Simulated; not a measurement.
## Molecular dynamics of HfMg12Cl4O12

The input (input.yaml):

```yaml
accuracy: low
crystal:
  lattice:
    - [5.976467, 0.0, 0.0]
    - [2.988233, 5.175772, 0.0]
    - [0.0, 0.0, 20.099706]
  atoms:
    - { symbol: Mg, position: [0.0, 0.0, 0.049752] }
    - { symbol: O, position: [0.3333333, 0.8333333, 0.1104464] }
    - { symbol: Mg, position: [0.0, 0.5, 0.049752] }
    - { symbol: O, position: [0.3333333, 0.3333333, 0.1104464] }
    - { symbol: Mg, position: [0.5, 0.0, 0.049752] }
    - { symbol: O, position: [0.8333333, 0.8333333, 0.1104464] }
    - { symbol: Mg, position: [0.5, 0.5, 0.049752] }
    - { symbol: O, position: [0.8333333, 0.3333333, 0.1104464] }
    - { symbol: Mg, position: [0.65728768, 0.67225465, 0.17703593] }
    - { symbol: O, position: [-0.0104736, 0.49678737, 0.22955188] }
    - { symbol: Mg, position: [0.65427392, 0.17707532, 0.17650355] }
    - { symbol: O, position: [-0.01457446, 0.01278602, 0.2301257] }
    - { symbol: Mg, position: [0.16146506, 0.67263695, 0.1787221] }
    - { symbol: O, position: [0.506972, 0.48711167, 0.23210811] }
    - { symbol: Mg, position: [0.16472566, 0.17110078, 0.1791056] }
    - { symbol: O, position: [0.50078356, 0.01119893, 0.23104089] }
    - { symbol: Mg, position: [0.35346205, 0.3277233, 0.30526969] }
    - { symbol: O, position: [0.68351679, 0.15474604, 0.36091555] }
    - { symbol: Mg, position: [0.34626108, 0.82275743, 0.29890533] }
    - { symbol: O, position: [0.67407909, 0.66210954, 0.34186562] }
    - { symbol: Mg, position: [0.84605039, 0.32232983, 0.30887558] }
    - { symbol: O, position: [0.18310569, 0.161059, 0.3483396] }
    - { symbol: Mg, position: [0.82610622, 0.84506548, 0.29561269] }
    - { symbol: O, position: [0.17811575, 0.66149118, 0.34721135] }
    - { symbol: Hf, position: [0.73413332, 0.14055917, 0.46225784] }
    - { symbol: Cl, position: [1.1548177, -0.28057923, 0.42906735] }
    - { symbol: Cl, position: [0.70257844, 0.53614893, 0.47520747] }
    - { symbol: Cl, position: [0.36020814, 0.15448434, 0.49504789] }
    - { symbol: Cl, position: [1.03413616, -0.11839578, 0.54950626] }
basis:
  ecutwfc: 420.0
kpoints:
  mp_grid: { grid: [2, 2, 1] }
hamiltonian:
  xc: pbesol
  pseudopotentials: { kind: paw, paw: { folder: soft_1 } }
scf:
  occupations: { method: fermi_dirac, width: 0.05 }
  lower_state_search: "off"
md:
  timestep: 1
  n_steps: 80
  ensemble: nvt_langevin
  temperature: 600.0
  initial_velocities: maxwell_boltzmann
  seed: 489690
  friction: 0.05
  constraints: [{ sites: [0, 1, 2, 3, 4, 5, 6, 7] }]
```

Run as:

```bash
$ dft run input.yaml --threads 2 --pin off --max-ram 5120MiB --backend cpu --events-out ev --progress --plain --runs-dir out
```

It goes on from the last frame of an earlier run, with new velocities.

Output, in part (step lines):

```
md step     0: t =     0.00 fs  T =   600.0 K  F+E_penalty+E_count = -49543.90508742 eV  E_kin = 1.628676 eV  (27 SCF iters)
md step     1: t =     1.00 fs  T =   601.8 K  F+E_penalty+E_count = -49543.90331067 eV  E_kin = 1.633456 eV  (15 SCF iters)
md step     2: t =     2.00 fs  T =   626.9 K  F+E_penalty+E_count = -49543.89129314 eV  E_kin = 1.701782 eV  (15 SCF iters)
md step     3: t =     3.00 fs  T =   655.9 K  F+E_penalty+E_count = -49543.87056359 eV  E_kin = 1.780299 eV  (15 SCF iters)
md step     4: t =     4.00 fs  T =   596.4 K  F+E_penalty+E_count = -49543.84465119 eV  E_kin = 1.618984 eV  (15 SCF iters)
md step     5: t =     5.00 fs  T =   532.0 K  F+E_penalty+E_count = -49543.81237739 eV  E_kin = 1.444124 eV  (11 SCF iters)
md step     6: t =     6.00 fs  T =   504.4 K  F+E_penalty+E_count = -49543.77882824 eV  E_kin = 1.369295 eV  (13 SCF iters)
md step     7: t =     7.00 fs  T =   519.1 K  F+E_penalty+E_count = -49543.74088134 eV  E_kin = 1.408950 eV  (12 SCF iters)
md step     8: t =     8.00 fs  T =   509.6 K  F+E_penalty+E_count = -49543.69979004 eV  E_kin = 1.383217 eV  (13 SCF iters)
md step     9: t =     9.00 fs  T =   542.5 K  F+E_penalty+E_count = -49543.65425228 eV  E_kin = 1.472608 eV  (12 SCF iters)
md step    10: t =    10.00 fs  T =   528.3 K  F+E_penalty+E_count = -49543.59808008 eV  E_kin = 1.434115 eV  (14 SCF iters)
md step    11: t =    11.00 fs  T =   410.3 K  F+E_penalty+E_count = -49543.53951942 eV  E_kin = 1.113622 eV  (12 SCF iters)
md step    12: t =    12.00 fs  T =   359.6 K  F+E_penalty+E_count = -49543.49381342 eV  E_kin = 0.976053 eV  (12 SCF iters)
md step    13: t =    13.00 fs  T =   398.2 K  F+E_penalty+E_count = -49543.46641584 eV  E_kin = 1.080970 eV  (12 SCF iters)
md step    14: t =    14.00 fs  T =   408.6 K  F+E_penalty+E_count = -49543.44525293 eV  E_kin = 1.109132 eV  (13 SCF iters)
md step    15: t =    15.00 fs  T =   429.8 K  F+E_penalty+E_count = -49543.42486916 eV  E_kin = 1.166638 eV  (12 SCF iters)
md step    16: t =    16.00 fs  T =   408.0 K  F+E_penalty+E_count = -49543.41080491 eV  E_kin = 1.107581 eV  (13 SCF iters)
md step    17: t =    17.00 fs  T =   400.2 K  F+E_penalty+E_count = -49543.40237985 eV  E_kin = 1.086400 eV  (13 SCF iters)
md step    18: t =    18.00 fs  T =   403.6 K  F+E_penalty+E_count = -49543.39524294 eV  E_kin = 1.095442 eV  (11 SCF iters)
md step    19: t =    19.00 fs  T =   490.5 K  F+E_penalty+E_count = -49543.38121121 eV  E_kin = 1.331405 eV  (12 SCF iters)
md step    20: t =    20.00 fs  T =   441.7 K  F+E_penalty+E_count = -49543.35657044 eV  E_kin = 1.199047 eV  (15 SCF iters)
md step    21: t =    21.00 fs  T =   491.6 K  F+E_penalty+E_count = -49543.32696601 eV  E_kin = 1.334469 eV  (12 SCF iters)
md step    22: t =    22.00 fs  T =   496.4 K  F+E_penalty+E_count = -49543.29397077 eV  E_kin = 1.347366 eV  (12 SCF iters)
md step    23: t =    23.00 fs  T =   519.6 K  F+E_penalty+E_count = -49543.25891629 eV  E_kin = 1.410506 eV  (11 SCF iters)
md step    24: t =    24.00 fs  T =   486.7 K  F+E_penalty+E_count = -49543.22511567 eV  E_kin = 1.321022 eV  (12 SCF iters)
md step    25: t =    25.00 fs  T =   584.9 K  F+E_penalty+E_count = -49543.19402600 eV  E_kin = 1.587778 eV  (12 SCF iters)
md step    26: t =    26.00 fs  T =   565.4 K  F+E_penalty+E_count = -49543.16656674 eV  E_kin = 1.534646 eV  (11 SCF iters)
md step    27: t =    27.00 fs  T =   500.5 K  F+E_penalty+E_count = -49543.14574008 eV  E_kin = 1.358590 eV  (13 SCF iters)
md step    28: t =    28.00 fs  T =   522.0 K  F+E_penalty+E_count = -49543.12911247 eV  E_kin = 1.416892 eV  (12 SCF iters)
md step    29: t =    29.00 fs  T =   477.5 K  F+E_penalty+E_count = -49543.11731321 eV  E_kin = 1.296056 eV  (11 SCF iters)
md step    30: t =    30.00 fs  T =   470.0 K  F+E_penalty+E_count = -49543.10577502 eV  E_kin = 1.275804 eV  (16 SCF iters)
md step    31: t =    31.00 fs  T =   495.8 K  F+E_penalty+E_count = -49543.09464200 eV  E_kin = 1.345794 eV  (12 SCF iters)
md step    32: t =    32.00 fs  T =   509.6 K  F+E_penalty+E_count = -49543.08734254 eV  E_kin = 1.383186 eV  (8 SCF iters)
md step    33: t =    33.00 fs  T =   561.0 K  F+E_penalty+E_count = -49543.08205056 eV  E_kin = 1.522861 eV  (9 SCF iters)
md step    34: t =    34.00 fs  T =   548.2 K  F+E_penalty+E_count = -49543.06988977 eV  E_kin = 1.488050 eV  (13 SCF iters)
md step    35: t =    35.00 fs  T =   560.7 K  F+E_penalty+E_count = -49543.04709352 eV  E_kin = 1.522055 eV  (13 SCF iters)
md step    36: t =    36.00 fs  T =   492.7 K  F+E_penalty+E_count = -49543.02324980 eV  E_kin = 1.337292 eV  (11 SCF iters)
md step    37: t =    37.00 fs  T =   482.7 K  F+E_penalty+E_count = -49543.00254481 eV  E_kin = 1.310164 eV  (12 SCF iters)
md step    38: t =    38.00 fs  T =   480.4 K  F+E_penalty+E_count = -49542.97724006 eV  E_kin = 1.304104 eV  (13 SCF iters)
md step    39: t =    39.00 fs  T =   516.8 K  F+E_penalty+E_count = -49542.94938349 eV  E_kin = 1.402784 eV  (11 SCF iters)
md step    40: t =    40.00 fs  T =   520.3 K  F+E_penalty+E_count = -49542.92857369 eV  E_kin = 1.412433 eV  (15 SCF iters)
md step    41: t =    41.00 fs  T =   530.4 K  F+E_penalty+E_count = -49542.91318847 eV  E_kin = 1.439753 eV  (12 SCF iters)
md step    42: t =    42.00 fs  T =   583.7 K  F+E_penalty+E_count = -49542.90320498 eV  E_kin = 1.584414 eV  (11 SCF iters)
md step    43: t =    43.00 fs  T =   490.1 K  F+E_penalty+E_count = -49542.89611321 eV  E_kin = 1.330422 eV  (13 SCF iters)
md step    44: t =    44.00 fs  T =   425.0 K  F+E_penalty+E_count = -49542.89389499 eV  E_kin = 1.153679 eV  (12 SCF iters)
md step    45: t =    45.00 fs  T =   449.3 K  F+E_penalty+E_count = -49542.89684771 eV  E_kin = 1.219536 eV  (12 SCF iters)
md step    46: t =    46.00 fs  T =   485.9 K  F+E_penalty+E_count = -49542.89433588 eV  E_kin = 1.318829 eV  (11 SCF iters)
md step    47: t =    47.00 fs  T =   448.1 K  F+E_penalty+E_count = -49542.88740957 eV  E_kin = 1.216476 eV  (13 SCF iters)
md step    48: t =    48.00 fs  T =   555.9 K  F+E_penalty+E_count = -49542.87779386 eV  E_kin = 1.508895 eV  (13 SCF iters)
md step    49: t =    49.00 fs  T =   482.9 K  F+E_penalty+E_count = -49542.86053783 eV  E_kin = 1.310783 eV  (13 SCF iters)
md step    50: t =    50.00 fs  T =   473.4 K  F+E_penalty+E_count = -49542.84165040 eV  E_kin = 1.285082 eV  (17 SCF iters)
md step    51: t =    51.00 fs  T =   439.4 K  F+E_penalty+E_count = -49542.82558778 eV  E_kin = 1.192608 eV  (12 SCF iters)
md step    52: t =    52.00 fs  T =   390.6 K  F+E_penalty+E_count = -49542.81268808 eV  E_kin = 1.060203 eV  (9 SCF iters)
md step    53: t =    53.00 fs  T =   432.2 K  F+E_penalty+E_count = -49542.80146046 eV  E_kin = 1.173292 eV  (12 SCF iters)
md step    54: t =    54.00 fs  T =   334.1 K  F+E_penalty+E_count = -49542.79611783 eV  E_kin = 0.906955 eV  (12 SCF iters)
md step    55: t =    55.00 fs  T =   360.5 K  F+E_penalty+E_count = -49542.79858428 eV  E_kin = 0.978525 eV  (12 SCF iters)
md step    56: t =    56.00 fs  T =   379.4 K  F+E_penalty+E_count = -49542.80046465 eV  E_kin = 1.029954 eV  (13 SCF iters)
md step    57: t =    57.00 fs  T =   384.5 K  F+E_penalty+E_count = -49542.80299052 eV  E_kin = 1.043837 eV  (10 SCF iters)
md step    58: t =    58.00 fs  T =   464.3 K  F+E_penalty+E_count = -49542.81364992 eV  E_kin = 1.260341 eV  (13 SCF iters)
md step    59: t =    59.00 fs  T =   450.4 K  F+E_penalty+E_count = -49542.82716044 eV  E_kin = 1.222552 eV  (13 SCF iters)
md step    60: t =    60.00 fs  T =   440.3 K  F+E_penalty+E_count = -49542.83350999 eV  E_kin = 1.195107 eV  (16 SCF iters)
md step    61: t =    61.00 fs  T =   476.7 K  F+E_penalty+E_count = -49542.82494795 eV  E_kin = 1.294075 eV  (14 SCF iters)
md step    62: t =    62.00 fs  T =   470.6 K  F+E_penalty+E_count = -49542.79977378 eV  E_kin = 1.277539 eV  (12 SCF iters)
md step    63: t =    63.00 fs  T =   453.4 K  F+E_penalty+E_count = -49542.76308433 eV  E_kin = 1.230784 eV  (12 SCF iters)
md step    64: t =    64.00 fs  T =   401.1 K  F+E_penalty+E_count = -49542.72942672 eV  E_kin = 1.088756 eV  (12 SCF iters)
md step    65: t =    65.00 fs  T =   398.5 K  F+E_penalty+E_count = -49542.70073264 eV  E_kin = 1.081637 eV  (12 SCF iters)
md step    66: t =    66.00 fs  T =   318.9 K  F+E_penalty+E_count = -49542.66956817 eV  E_kin = 0.865537 eV  (13 SCF iters)
md step    67: t =    67.00 fs  T =   319.5 K  F+E_penalty+E_count = -49542.64167966 eV  E_kin = 0.867249 eV  (13 SCF iters)
md step    68: t =    68.00 fs  T =   411.6 K  F+E_penalty+E_count = -49542.60739922 eV  E_kin = 1.117204 eV  (11 SCF iters)
md step    69: t =    69.00 fs  T =   389.7 K  F+E_penalty+E_count = -49542.56583574 eV  E_kin = 1.057817 eV  (12 SCF iters)
md step    70: t =    70.00 fs  T =   359.9 K  F+E_penalty+E_count = -49542.52915360 eV  E_kin = 0.976946 eV  (15 SCF iters)
md step    71: t =    71.00 fs  T =   383.3 K  F+E_penalty+E_count = -49542.50265248 eV  E_kin = 1.040390 eV  (12 SCF iters)
md step    72: t =    72.00 fs  T =   422.7 K  F+E_penalty+E_count = -49542.48751242 eV  E_kin = 1.147436 eV  (13 SCF iters)
md step    73: t =    73.00 fs  T =   463.4 K  F+E_penalty+E_count = -49542.47564959 eV  E_kin = 1.257838 eV  (12 SCF iters)
md step    74: t =    74.00 fs  T =   489.1 K  F+E_penalty+E_count = -49542.47371138 eV  E_kin = 1.327678 eV  (13 SCF iters)
md step    75: t =    75.00 fs  T =   527.7 K  F+E_penalty+E_count = -49542.48539006 eV  E_kin = 1.432544 eV  (12 SCF iters)
md step    76: t =    76.00 fs  T =   627.5 K  F+E_penalty+E_count = -49542.50029197 eV  E_kin = 1.703336 eV  (10 SCF iters)
md step    77: t =    77.00 fs  T =   590.7 K  F+E_penalty+E_count = -49542.51999843 eV  E_kin = 1.603396 eV  (15 SCF iters)
md step    78: t =    78.00 fs  T =   518.4 K  F+E_penalty+E_count = -49542.54457534 eV  E_kin = 1.407264 eV  (13 SCF iters)
md step    79: t =    79.00 fs  T =   555.3 K  F+E_penalty+E_count = -49542.56914900 eV  E_kin = 1.507389 eV  (13 SCF iters)
md step    80: t =    80.00 fs  T =   584.1 K  F+E_penalty+E_count = -49542.58857525 eV  E_kin = 1.585458 eV  (19 SCF iters)
```

The run went to its last step. The mean temperature of the second half is 24 % below the set value. A run of 0.08 ps of so small a system gives no equilibrium averages. Limits of this set-up: coarse k mesh, slab without dipole correction, no dispersion correction for a molecule that may bind weakly, PAW files made for another functional, low accuracy level.

Mean squared displacements from the first frame to the last: Mg 0.02 Å², O 0.02 Å², Hf 0.00 Å², Cl 0.06 Å².

Last frame:

```xyz
29
Lattice="5.9765 0.0000 0.0000 2.9882 5.1758 0.0000 0.0000 0.0000 20.0997" Properties=species:S:1:pos:R:3
Mg 0.000 0.000 1.000
O 4.482 4.313 2.220
Mg 1.494 2.588 1.000
O 2.988 1.725 2.220
Mg 2.988 0.000 1.000
O 7.471 4.313 2.220
Mg 4.482 2.588 1.000
O 5.976 1.725 2.220
Mg 5.835 3.378 3.605
O 1.451 2.636 4.670
Mg 4.412 0.929 3.490
O -0.166 0.083 4.714
Mg 2.809 3.575 3.688
O 4.392 2.633 4.758
Mg 1.379 0.885 3.659
O 2.930 -0.012 4.728
Mg 3.049 1.676 6.065
O 4.513 0.908 7.476
Mg 4.691 4.328 6.102
O 6.111 3.508 7.048
Mg 5.947 1.774 6.347
O 1.649 0.855 7.065
Mg 7.401 4.342 6.023
O 2.931 3.604 6.767
Hf 4.794 0.708 9.351
Cl 6.109 -1.393 8.327
Cl 5.687 2.829 9.347
Cl 2.523 0.831 10.060
Cl 5.670 -0.496 11.247
```

The run took 25 min on 2 threads of Intel(R) Xeon(R) Platinum 8259CL CPU @ 2.50GHz (Skylake/Cascade Lake) (shared host), peak memory 1.6 GiB.
